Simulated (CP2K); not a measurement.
# BNH3F3 (SMILES [NH3+][B-](F)(F)F): GFN1-xTB

What is the energy change on altering one bond length of BNH3F3 at GFN1-xTB? 

Program for the calculation: CP2K 2026.2.

8 further runs of the same task are left out: 4 that didn't finish, 4 set aside as unsound or not needed.

**1. The system as given**

The species is BNH3F3 (8 atoms), meant as a singlet with charge 0. As SMILES, `[NH3+][B-](F)(F)F`. The coordinates come from a PBE0-D4/def2-TZVP relaxation.

Bond lengths: N1–B2 1.674 Å, B2–F3 1.368 Å, B2–F4 1.368 Å, B2–F5 1.368 Å, N1–H6 1.015 Å, N1–H7 1.015 Å, N1–H8 1.015 Å. Some angles: N1–B2–F3 104.1°, N1–B2–F4 104.1°, N1–B2–F5 104.1°, F3–B2–F4 114.2°, F3–B2–F5 114.2°, F4–B2–F5 114.2°, B2–N1–H6 110.1°, B2–N1–H7 110.1°, B2–N1–H8 110.1°, H6–N1–H7 108.9°.

**2. The energy at GFN1-xTB**

The input, molecule.xyz:

```xyz
8

N     -0.501800    -0.052400     0.645700
B      0.531500     0.038700    -0.668100
F      1.521100    -0.860400    -0.378100
F     -0.251400    -0.312100    -1.733900
F      0.943600     1.343300    -0.679400
H     -1.280300     0.587300     0.522000
H     -0.006300     0.194600     1.496700
H     -0.864300    -0.996100     0.739300
```

The input, gas.inp:

```
&GLOBAL
  PROJECT gas
  RUN_TYPE ENERGY
  PRINT_LEVEL MEDIUM
&END GLOBAL
&FORCE_EVAL
  METHOD QS
  &DFT
    &QS
      METHOD XTB
      EPS_DEFAULT 1.0E-10
      &XTB
        GFN_TYPE TBLITE
        &TBLITE
          METHOD GFN1
        &END TBLITE
        CHECK_ATOMIC_CHARGES F
      &END XTB
    &END QS
    &POISSON
      PERIODIC NONE
      POISSON_SOLVER ANALYTIC
    &END POISSON
    &SCF
      SCF_GUESS ATOMIC
      EPS_SCF 1.0E-06
      MAX_SCF 150
      ADDED_MOS 8
      &DIAGONALIZATION
        ALGORITHM STANDARD
      &END DIAGONALIZATION
      &MIXING
        METHOD DIRECT_P_MIXING
        ALPHA 0.4
      &END MIXING
    &END SCF
    &PRINT
      &MOMENTS
        PERIODIC F
        REFERENCE COM
        MAX_MOMENT 1
      &END MOMENTS
      &MO ON
        ENERGIES T
        OCCUPATION_NUMBERS T
        NDIGITS 6
        &EACH
          QS_SCF 0
        &END EACH
        ADD_LAST NUMERIC
      &END MO
      &HIRSHFELD OFF
      &END HIRSHFELD
    &END PRINT
  &END DFT
  &SUBSYS
    &CELL
      ABC 12.8 12.3 13.2
      PERIODIC NONE
    &END CELL
    &TOPOLOGY
      COORD_FILE_NAME molecule.xyz
      COORD_FILE_FORMAT XYZ
      &CENTER_COORDINATES
      &END CENTER_COORDINATES
    &END TOPOLOGY
  &END SUBSYS
&END FORCE_EVAL
```

The run is started by

```sh
$ OMP_NUM_THREADS=1 cp2k.psmp -i gas.inp > gas.out 2>&1
```

What it wrote:

```text
CP2K| version string:                                       CP2K version 2026.2
[...]
 GLOBAL| Method name                                                        CP2K
[...]
 GLOBAL| Run type                                                         ENERGY
[...]
                             - Atoms:                                          8
[...]
                             - Spherical basis functions:                     26
[...]
 Number of electrons:                                                         32
[...]
  *** SCF run converged in    11 steps ***
[...]
  Fermi energy:                                                -0.23294916060505
[...]
 TB_DIPOLE| Moment [Debye]         -3.76496034      -0.33241624       4.78797932
 TB_DIPOLE| Derivative [a.u.]       0.00000000       0.00000000       0.00000000
[...]
 ENERGY| Total FORCE_EVAL ( QS ) energy [hartree]            -21.827002085483194
[...]
```

Wall time 0.26 s (1 thread of Arm Neoverse V1, shared host).

**3. The distorted shape at the same level**

The input, molecule.xyz:

```xyz
8

N     -0.898177    -0.249988    -0.035060
B      0.135123    -0.158888    -1.348860
F      1.124723    -1.057988    -1.058860
F     -0.647777    -0.509688    -2.414660
F      0.547223     1.145712    -1.360160
H     -1.676677     0.389712    -0.158760
H     -0.006300     0.194600     1.496700
H     -1.260677    -1.193688     0.058540
```

The input, qs.inp:

```
&FORCE_EVAL
  METHOD QUICKSTEP
  &DFT
    CHARGE 0
    MULTIPLICITY 1
    &QS
      METHOD XTB
      EPS_DEFAULT 1.0E-10
      &XTB
        GFN_TYPE TBLITE
        &TBLITE
          METHOD GFN1
        &END
        CHECK_ATOMIC_CHARGES F
      &END
    &END
    ! cluster boundary conditions
    &POISSON
      PERIODIC NONE
      POISSON_SOLVER ANALYTIC
    &END
    &SCF
      SCF_GUESS ATOMIC
      EPS_SCF 1.0E-06
      MAX_SCF 150
      ADDED_MOS 8
      &DIAGONALIZATION
        ALGORITHM STANDARD
      &END
      &MIXING
        METHOD DIRECT_P_MIXING
        ALPHA 0.4
      &END
    &END
    &PRINT
      &MOMENTS
        PERIODIC F
        REFERENCE COM
        MAX_MOMENT 1
      &END
      &MO ON
        ENERGIES T
        OCCUPATION_NUMBERS T
        NDIGITS 6
        &EACH
          QS_SCF 0
        &END
        ADD_LAST NUMERIC
      &END
      &HIRSHFELD OFF
      &END
    &END
  &END
  ! atoms, cell and kinds
  &SUBSYS
    &CELL
      ABC [angstrom] 12.8 12.3 13.9
      PERIODIC NONE
    &END
    &TOPOLOGY
      COORD_FILE_NAME molecule.xyz
      COORD_FILE_FORMAT XYZ
      &CENTER_COORDINATES
      &END
    &END
  &END
&END

&GLOBAL
  PROJECT qs
  RUN_TYPE ENERGY
  PRINT_LEVEL MEDIUM
&END
```

The run is started by

```sh
$ OMP_NUM_THREADS=1 cp2k.psmp -i qs.inp > qs.out 2>&1
```

What it wrote:

```text
CP2K| version string:                                       CP2K version 2026.2
[...]
 GLOBAL| Method name                                                        CP2K
[...]
 GLOBAL| Run type                                                         ENERGY
[...]
                             - Atoms:                                          8
[...]
                             - Spherical basis functions:                     26
[...]
 Number of electrons:                                                         32
[...]
  *** SCF run converged in    13 steps ***
[...]
  Fermi energy:                                                -0.42887038396692
[...]
 TB_DIPOLE| Moment [Debye]         -3.42271773      -0.17156714       5.30435458
 TB_DIPOLE| Derivative [a.u.]       0.00000000       0.00000000       0.00000000
[...]
 ENERGY| Total FORCE_EVAL ( QS ) energy [hartree]            -21.687798113236049
[...]
```

Run time: 0.26 s. Hardware: 1 thread of Arm Neoverse V1, shared host.

**4. What came out**

Level: GFN1-xTB.

| quantity | value |
| --- | --- |
| first shape: total energy | -21.82700 Eh |
| first shape: dipole moment (from atomic charges alone) | 6.10 D |
| first shape: HOMO energy | -13.40 eV |
| first shape: LUMO energy | -5.46 eV |
| first shape: HOMO–LUMO gap | 7.94 eV |
| distorted shape: total energy | -21.68780 Eh |
| distorted shape: dipole moment (from atomic charges alone) | 6.32 D |
| distorted shape: HOMO energy | -13.21 eV |
| distorted shape: LUMO energy | -10.79 eV |
| distorted shape: HOMO–LUMO gap | 2.42 eV |
| energy change with the N1–H7 bond stretched from 1.015 to 1.827 Å | 3.788 eV |

**Reading.** With the N1–H7 bond stretched from 1.015 to 1.827 Å the energy rises by 3.79 eV (87 kcal/mol). The first shape isn't relaxed at this level, so the change isn't measured from a minimum. The dipole (first shape) comes from point charges on the atoms alone, without atomic dipoles, so it is partial. The dipole (distorted shape) comes from point charges on the atoms alone, without atomic dipoles, so it is partial.
